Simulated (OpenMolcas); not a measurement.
# A workflow on CH3BTe (SMILES B1C[Te]1)

Wanted: the energy (singlet CH3BTe, HF/ANO-RCC-VDZP), then the excited states (singlet CH3BTe, CASSCF(6,5)/ANO-RCC-VDZP), then the vertical excitations (doublet CH3BTe+, PC-NEVPT2(5,5)/ANO-RCC-VDZP), then the vertical excitations (singlet CH3BTe, MRCI(6,5)/ANO-RCC-VDZP), then the excited states (singlet CH3BTe, CASPT2(6,5)/ANO-RCC-VDZP), then the vertical excitations (singlet CH3BTe, CASPT2(6,5)/ANO-RCC-VDZP), then the vertical excitations (singlet CH3BTe, CASPT2(6,5)/ANO-RCC-VDZP) of CH3BTe. 

The results are computed with OpenMolcas 26.06.

1 further run of the same task is left out (it didn't finish).

### 1 Starting point

The species is CH3BTe (6 atoms), meant as a singlet with charge 0. SMILES: `B1C[Te]1`. The shape comes from GFN2-xTB, which is rough for such elements, and wasn't checked as a minimum.

Bond lengths: B1–C2 1.519 Å, B1–Te3 2.072 Å, C2–Te3 2.212 Å, B1–H4 1.154 Å, C2–H5 1.080 Å, C2–H6 1.080 Å. Angles: B1–C2–Te3 64.4°, C2–B1–Te3 74.3°, B1–Te3–C2 41.4°, B1–C2–H5 122.0°, B1–C2–H6 122.0°, Te3–C2–H5 113.9°, Te3–C2–H6 113.8°, C2–B1–H4 143.4°, Te3–B1–H4 142.4°, H5–C2–H6 111.3°.

### 2 A single-point energy at HF/ANO-RCC-VDZP (DKH2, RICD fitting) (run 1)

Contents of step1.inp:

```
&GATEWAY
  COORD
  6
  bohr
  B     -0.89941515    -1.14111112    -0.88977755
  C      0.33393350     1.10174813     0.40840761
  Te     1.94915801    -2.63924820     1.33894655
  H     -2.47882935    -1.70544003    -2.28367733
  H      1.62839590     2.33980220    -0.57109413
  H     -0.53322402     2.04424903     1.99721375
  BASIS
  ANO-RCC-VDZP
  GROUP
  NoSym
  RICD

&SEWARD

&SCF
  PRORBITALS
  1
```

The run is started by

```sh
export MOLCAS_MEM=1860
pymolcas step1.inp > step1.log
```

The program printed, shortened:

```text
--- Start Module: gateway ---
[...]
--- Stop Module: gateway /rc=_RC_ALL_IS_WELL_ ---
[...]
--- Start Module: seward ---
[...]
      Basis functions           86
--- Stop Module: seward /rc=_RC_ALL_IS_WELL_ ---
[...]
--- Start Module: scf ---
[...]
       Convergence after  13 Iterations
[...]
::    Total SCF energy                              -6853.5396740241
[...]
      Total spin, S                                     0.0000000000
[...]
      Total electronic charge=   66.000000
      Total            charge=   -0.000000
[...]
      Dipole Moment (debye):
      Origin of the operator (angstrom)=    0.8345   -1.1521    0.5707
                   X= -7.4628E-01               Y=  1.3147E+00               Z= -4.7826E-01           Total=  1.5856E+00
      Quadrupole Moment (debye*angstrom):
[...]
--- Stop Module: scf /rc=_RC_ALL_IS_WELL_ ---
[...]
```

Run time: 13 s. Hardware: 1 thread of Arm Neoverse V1, shared host; peak memory 0.37 GiB.

### 3 The excited states at CASSCF(6,5)/ANO-RCC-VDZP (DKH2, RICD fitting, 5 states averaged) (run 2)

Contents of step2.inp:

```
&gateway
  coord
  6
  bohr
  B     -0.89941515    -1.14111112    -0.88977755
  C      0.33393350     1.10174813     0.40840761
  Te     1.94915801    -2.63924820     1.33894655
  H     -2.47882935    -1.70544003    -2.28367733
  H      1.62839590     2.33980220    -0.57109413
  H     -0.53322402     2.04424903     1.99721375
  basis
  ANO-RCC-VDZP
  group
  NoSym
  ricd

&seward

&rasscf
  fileorb
  $CurrDir/step1.ScfOrb
  spin
  1
  nactel
  6 0 0
  inactive
  30
  ras2
  5
  ciroot
  5 5 1
  orblisting
  Nothing
  orbappear
  Compact
```

The run is started by

```sh
export MOLCAS_MEM=1860
pymolcas step2.inp > step2.log
```

The program printed, shortened:

```text
--- Start Module: gateway ---
[...]
--- Start Module: seward ---
[...]
      Basis functions           86
[...]
      Number of active orbitals                  5
[...]
      Spin quantum number                      0.0
[...]
      Active orbitals                            5
[...]
      Number of CSFs                            50
[...]
      Number of root(s) required                 5
[...]
      Convergence after 15 iterations
[...]
      Natural orbitals and occupation numbers for root  1
      sym 1:   1.991672   1.938754   1.968980   0.069209   0.031385
      Natural orbitals and occupation numbers for root  2
      sym 1:   1.963514   1.839782   1.375018   0.195528   0.626158
      Natural orbitals and occupation numbers for root  3
      sym 1:   1.948154   1.192324   1.805564   0.237567   0.816390
      Natural orbitals and occupation numbers for root  4
      sym 1:   1.974827   1.808660   1.188627   0.834210   0.193676
[...]
::    RASSCF root number  1 Total energy:  -6853.56097726
::    RASSCF root number  2 Total energy:  -6853.40283550
::    RASSCF root number  3 Total energy:  -6853.39176133
::    RASSCF root number  4 Total energy:  -6853.38079203
::    RASSCF root number  5 Total energy:  -6853.36136370
[...]
```

Wall time 17 s (1 thread of Arm Neoverse V1, shared host); peak memory 0.37 GiB.

The roots found:

```csv
excited state,energy (eV)
1,4.303
2,4.605
3,4.903
4,5.432
```

### 4 The doublet cation: the excited states at PC-NEVPT2(5,5)/ANO-RCC-VDZP (DKH2, RICD fitting, pt2 variant QD-PC-NEVPT2, 5 states averaged) (run 3)

Contents of step3.inp:

```
* CH3BTe NEVPT2
&GATEWAY
Coord
6
angstrom
B       -0.475950      -0.603850      -0.470850
C        0.176710       0.583020       0.216120
Te       1.031450      -1.396630       0.708540
H       -1.311740      -0.902480      -1.208470
H        0.861710       1.238170      -0.302210
H       -0.282170       1.081770       1.056880
Basis=ANO-RCC-VDZP
Group=NoSym
RICD
&SEWARD
&RASSCF
FileOrb=$CurrDir/step2.RasOrb
Spin=2
Nactel=5 0 0
Inactive=30
Ras2=5
CIRoot=5 5 1
OrbListing=Nothing
OrbAppear=Compact
&CASPT2
PC-NEVPT2
Multistate=all
```

The run is started by

```sh
export MOLCAS_MEM=1860
pymolcas step3.inp > step3.log
```

The program printed, shortened:

```text
[...]
      Basis functions           86
[...]
      Number of active orbitals                  5
[...]
      Spin quantum number                      0.5
[...]
      Active orbitals                            5
[...]
      Number of CSFs                            75
[...]
      Number of root(s) required                 5
[...]
      Convergence after 13 iterations
[...]
      Natural orbitals and occupation numbers for root  1
      sym 1:   1.995706   1.931556   0.996555   0.070962   0.005221
      Natural orbitals and occupation numbers for root  2
      sym 1:   1.950956   0.999491   1.970647   0.052809   0.026097
      Natural orbitals and occupation numbers for root  3
      sym 1:   1.004823   1.934264   1.951278   0.068749   0.040886
      Natural orbitals and occupation numbers for root  4
      sym 1:   1.975852   1.063537   0.957775   0.947268   0.055568
[...]
::    RASSCF root number  1 Total energy:  -6853.27265068
::    RASSCF root number  2 Total energy:  -6853.22731749
[...]
::    QD-SC-NEVPT2 Root  2     Total energy:  -6853.86282508
::    QD-SC-NEVPT2 Root  3     Total energy:  -6853.83570969
::    QD-SC-NEVPT2 Root  4     Total energy:  -6853.71227914
::    QD-SC-NEVPT2 Root  5     Total energy:  -6853.71210014
[...]
```

Run time: 21 s. Hardware: 1 thread of Arm Neoverse V1, shared host; peak memory 0.37 GiB.

### 5 The excited states at MRCI(6,5)/ANO-RCC-VDZP (DKH2, 2 states averaged) (run 4)

Contents of step4.inp:

```
* CH3BTe MRCI
>>> EXPORT MOLCAS_PRINT=2

&gateway
  coord
  6
  bohr
  B     -0.89941515    -1.14111112    -0.88977755
  C      0.33393350     1.10174813     0.40840761
  Te     1.94915801    -2.63924820     1.33894655
  H     -2.47882935    -1.70544003    -2.28367733
  H      1.62839590     2.33980220    -0.57109413
  H     -0.53322402     2.04424903     1.99721375
  basis=ANO-RCC-VDZP
  group=NoSym

&seward

&rasscf
  fileorb=$CurrDir/step2.RasOrb
  spin=1
  nactel=6 0 0
  inactive=30
  ras2=5
  ciroot=2 2 1
  orblisting=Nothing
  orbappear=Compact

&motra
  lumorb
  frozen=20

&guga
  electrons=26
  spin=1
  inactive=10
  active=5
  ciall=1

&mrci
  sdci
  nrroots=2
  roots=1 2
```

The run is started by

```sh
export MOLCAS_MEM=1860
pymolcas step4.inp > step4.log
```

The program printed:

```text
--- Start Module: gateway ---

                                              &GATEWAY

                       available to each process: 1.9 GB of memory, 1 thread

++    Symmetry information:
      ---------------------

                    Character Table for C1

                             E
                    a        1  x, y, xy, Rz, z, xz, Ry, yz, Rx, I
--

++    Basis set information:
      ----------------------

      Basis set label: B.ANO-RCC...3S2P1D.

      Electronic valence basis set:
      ------------------
      Associated Effective Charge   5.000000 au
      Associated Actual Charge      5.000000 au
      Nuclear Model: Point charge

      Shell  nPrim  nBasis  Cartesian Spherical Contaminant
         s      14       3        X
         p       9       2        X
         d       5       1                 X

      Basis set label: C.ANO-RCC...3S2P1D.

      Electronic valence basis set:
      ------------------
      Associated Effective Charge   6.000000 au
      Associated Actual Charge      6.000000 au
      Nuclear Model: Point charge

      Shell  nPrim  nBasis  Cartesian Spherical Contaminant
         s      14       3        X
         p       9       2        X
         d       4       1                 X

      Basis set label: TE.ANO-RCC...6S5P3D1F.

      Electronic valence basis set:
      ------------------
      Associated Effective Charge  52.000000 au
      Associated Actual Charge     52.000000 au
      Nuclear Model: Point charge

      Shell  nPrim  nBasis  Cartesian Spherical Contaminant
         s      22       6        X
         p      19       5        X
         d      13       3                 X
         f       5       1                 X

      Basis set label: H.ANO-RCC...2S1P.

      Electronic valence basis set:
      ------------------
      Associated Effective Charge   1.000000 au
      Associated Actual Charge      1.000000 au
      Nuclear Model: Point charge

      Shell  nPrim  nBasis  Cartesian Spherical Contaminant
         s       8       2        X
         p       4       1        X
--

++    Molecular structure info:
      -------------------------

                    ************************************************
                    **** Cartesian Coordinates / bohr, angstrom ****
                    ************************************************

     Center  Label                x              y              z                     x              y              z
        1      B1              -0.899415      -1.141111      -0.889778             -0.475950      -0.603850      -0.470850
        2      C2               0.333933       1.101748       0.408408              0.176710       0.583020       0.216120
        3      TE3              1.949158      -2.639248       1.338947              1.031450      -1.396630       0.708540
        4      H4              -2.478829      -1.705440      -2.283677             -1.311740      -0.902480      -1.208470
        5      H5               1.628396       2.339802      -0.571094              0.861710       1.238170      -0.302210
        6      H6              -0.533224       2.044249       1.997214             -0.282170       1.081770       1.056880

                    ***************************************
                    *    InterNuclear Distances / bohr    *
                    ***************************************

               1 B1            2 C2            3 TE3           4 H4            5 H5            6 H6
    1 B1       0.000000
    2 C2       2.869992        0.000000
    3 TE3      3.914843        4.179702        0.000000
    4 H4       2.180819        4.799923        5.796764        0.000000
    5 H5       4.313716        2.041527        5.342479        6.013836        0.000000
    6 H6       4.314549        2.040729        5.341412        6.014281        3.369890        0.000000

                    *******************************************
                    *    InterNuclear Distances / angstrom    *
                    *******************************************

               1 B1            2 C2            3 TE3           4 H4            5 H5            6 H6
    1 B1       0.000000
    2 C2       1.518734        0.000000
    3 TE3      2.071646        2.211803        0.000000
    4 H4       1.154040        2.540010        3.067515        0.000000
    5 H5       2.282720        1.080330        2.827118        3.182385        0.000000
    6 H6       2.283161        1.079907        2.826554        3.182620        1.783269        0.000000

                    **************************************
                    *    Valence Bond Angles / degree    *
                    **************************************
                          Atom centers                 Phi
                      2 C2       1 B1       4 H4       143.38
                      1 B1       2 C2       5 H5       121.96
                      1 B1       2 C2       6 H6       122.04
                      5 H5       2 C2       6 H6       111.28

           ***************************************************************
           *              Valence Dihedral Angles / degree               *
           ***************************************************************
                    Atom centers                       Phi1     Phi2     Theta
           4 H4       1 B1       2 C2       5 H5        143.38   121.96   -76.82
           4 H4       1 B1       2 C2       6 H6        143.38   122.04    76.70
--

            Nuclear Potential Energy            192.32155632 au

--- Stop Module: gateway /rc=_RC_ALL_IS_WELL_ ---

--- Start Module: seward ---

[... 56 lines left out ...]
      Nuclear repulsion energy =  192.32155632
[... 40 lines left out ...]
      weights                                0.500 0.500
[... 27 lines left out ...]
                                         RASSCF iterations: Energy and convergence statistics
[... 10 lines left out ...]
      Convergence after 70 iterations
[... 7 lines left out ...]
      Note: transformation to natural orbitals
[... 2 lines left out ...]
      printout of CI-coefficients larger than  0.05 for root  1
      energy=   -6853.571472
      conf/sym  11111     Coeff  Weight
[... 6 lines left out ...]
      printout of CI-coefficients larger than  0.05 for root  2
      energy=   -6853.409380
      conf/sym  11111     Coeff  Weight
[... 6 lines left out ...]
      Natural orbitals and occupation numbers for root  1
[... 2 lines left out ...]
      Natural orbitals and occupation numbers for root  2
[... 3 lines left out ...]
      *                                                    Final results                                                     *
[... 2 lines left out ...]
++    Final optimization conditions:
[... 3 lines left out ...]
      RASSCF energy for state  2                  -6853.40937995
[... 9 lines left out ...]
      Final state energy(ies):
[... 2 lines left out ...]
::    RASSCF root number  1 Total energy:  -6853.57147224
::    RASSCF root number  2 Total energy:  -6853.40937995
      Von Neumann Entropy (Root   1) =  0.31533
[... 28 lines left out ...]
      Dipole Moment (debye):
[... 67 lines left out ...]
      Von Neumann Entropy (Root   2) =  1.11858
[... 28 lines left out ...]
      Dipole Moment (debye):
[... 61 lines left out ...]
      NBO located      1.000 non-bonded electrons on atom TE3
      NBO located      1.000 non-bonded electrons on atom TE3
      The remaining    8.394 electrons are to be considered as diffuse
--

--

      Average orbitals are written to the RASORB file
      Natural orbitals for root   1 are written to the RASORB.1 file
      Natural orbitals for root   2 are written to the RASORB.2 file
      Spin density orbitals for root   1 are written to the SPDORB.1 file
      Spin density orbitals for root   2 are written to the SPDORB.2 file

--- Stop Module: rasscf /rc=_RC_ALL_IS_WELL_ ---
           step4.SpdOrb.1 step4.SpdOrb.2 xmldump
--- Module rasscf spent 22 seconds ---

--- Start Module: motra ---

                                               &MOTRA

                       available to each process: 1.9 GB of memory, 1 thread

      *** WARNING: Default frozen orbitals is overwritten by user input.
      *** Default values:  20

      Header of the integral files:

      Header of MO coefficients source file:
      * RASSCF average (pseudo-natural) orbitals

      Cartesian coordinates in angstrom:
      -----------------------------------------------------
      No.  Label        X            Y            Z
      -----------------------------------------------------
       1   B1        -0.47595000  -0.60385000  -0.47085000
       2   C2         0.17671000   0.58302000   0.21612000
       3   TE3        1.03145000  -1.39663000   0.70854000
       4   H4        -1.31174000  -0.90248000  -1.20847000
       5   H5         0.86171000   1.23817000  -0.30221000
       6   H6        -0.28217000   1.08177000   1.05688000
      -----------------------------------------------------
      Nuclear repulsion energy =  192.32155632

      Orbital specifications:
      -----------------------

      Symmetry species:              1
      Number of basis functions:    86
      Frozen orbitals:              20
      Deleted orbitals:              0
      Number of orbitals used:      66

       SYMMETRY  BASIS FUNCTIONS       ORBITALS      INTEGRALS   CPU(SEC)  I/O(SEC)
        1 1 1 1   86  86  86  86    66  66  66  66     2445366       0.00      0.00

       TOTAL CPU TIME(SEC)    0.65TOTAL I/O TIME(SEC)    0.68

--- Stop Module: motra /rc=_RC_ALL_IS_WELL_ ---

--- Start Module: guga ---

                                               &GUGA

                       available to each process: 1.9 GB of memory, 1 thread

      ************************************************************************************************************************
      *                                                        Title:                                                        *
      *                                                 (No title was given)                                                 *
      ************************************************************************************************************************

      ALL SINGLE AND DOUBLE REPLACEMENTS

      NUMBER OF ELECTRONS IN CI        26
      TOTAL SPIN QUANTUM NUMBER      0.00

              ORBITALS PER SYMMETRY
                  1
      INACTIVE   10
      ACTIVE      5
      VALENCE     0
      CORE        0
      ONEOCC      0
  Number of vertices                  228                  204

      INTERNAL CONFIGURATIONS (FORMAL)

      NUMBER OF VALENCE STATES            1725
      NUMBER OF DOUBLET COUPLED SINGLES   5475
      NUMBER OF TRIPLET COUPLED DOUBLES   3285
      NUMBER OF SINGLET COUPLED DOUBLES   3550

      OCCUPATION OF REFERENCE STATES

      REF.STATE  ORB: 1   2   3   4   5
          1           0   0   2   2   2
          2           0   1   1   2   2
          3           0   1   2   1   2
          4           0   1   2   2   1
          5           0   2   0   2   2
          6           0   2   1   1   2
          7           0   2   1   2   1
          8           0   2   2   0   2
          9           0   2   2   1   1
         10           0   2   2   2   0
         11           1   0   1   2   2
         12           1   0   2   1   2
         13           1   0   2   2   1
         14           1   1   1   1   2
         15           1   1   1   2   1
         16           1   1   2   1   1
         17           1   1   0   2   2
         18           1   1   1   1   2
         19           1   1   1   2   1
         20           1   1   2   0   2
         21           1   1   2   1   1
         22           1   1   2   2   0
         23           1   2   0   1   2
         24           1   2   0   2   1
         25           1   2   1   1   1
         26           1   2   1   0   2
         27           1   2   1   1   1
         28           1   2   1   2   0
         29           1   2   2   0   1
         30           1   2   2   1   0
         31           2   0   0   2   2
         32           2   0   1   1   2
         33           2   0   1   2   1
         34           2   0   2   0   2
         35           2   0   2   1   1
         36           2   0   2   2   0
         37           2   1   0   1   2
         38           2   1   0   2   1
         39           2   1   1   1   1
         40           2   1   1   0   2
         41           2   1   1   1   1
         42           2   1   1   2   0
         43           2   1   2   0   1
         44           2   1   2   1   0
         45           2   2   0   0   2
         46           2   2   0   1   1
         47           2   2   0   2   0
         48           2   2   1   0   1
         49           2   2   1   1   0
         50           2   2   2   0   0
      WAVE-FUNCTION SYMMETRY LABEL:  1
 Config: LMN > JRX
 LMN,JRX=                 9001                 9000
 This error may be due to a bug.
  Please check your input against the manual.
  If there is no input errors, please report
  this as a bug.

--- Stop Module: guga /rc=-6 ---

.########################.
.# Non-zero return code #.
.########################.

    Timing: Wall=37.36 User=31.95 System=5.39
```

Wall time 38 s (1 thread of Arm Neoverse V1, shared host); peak memory 0.52 GiB.

The job broke off with an error.

(Part 1 of 2 ends here.)
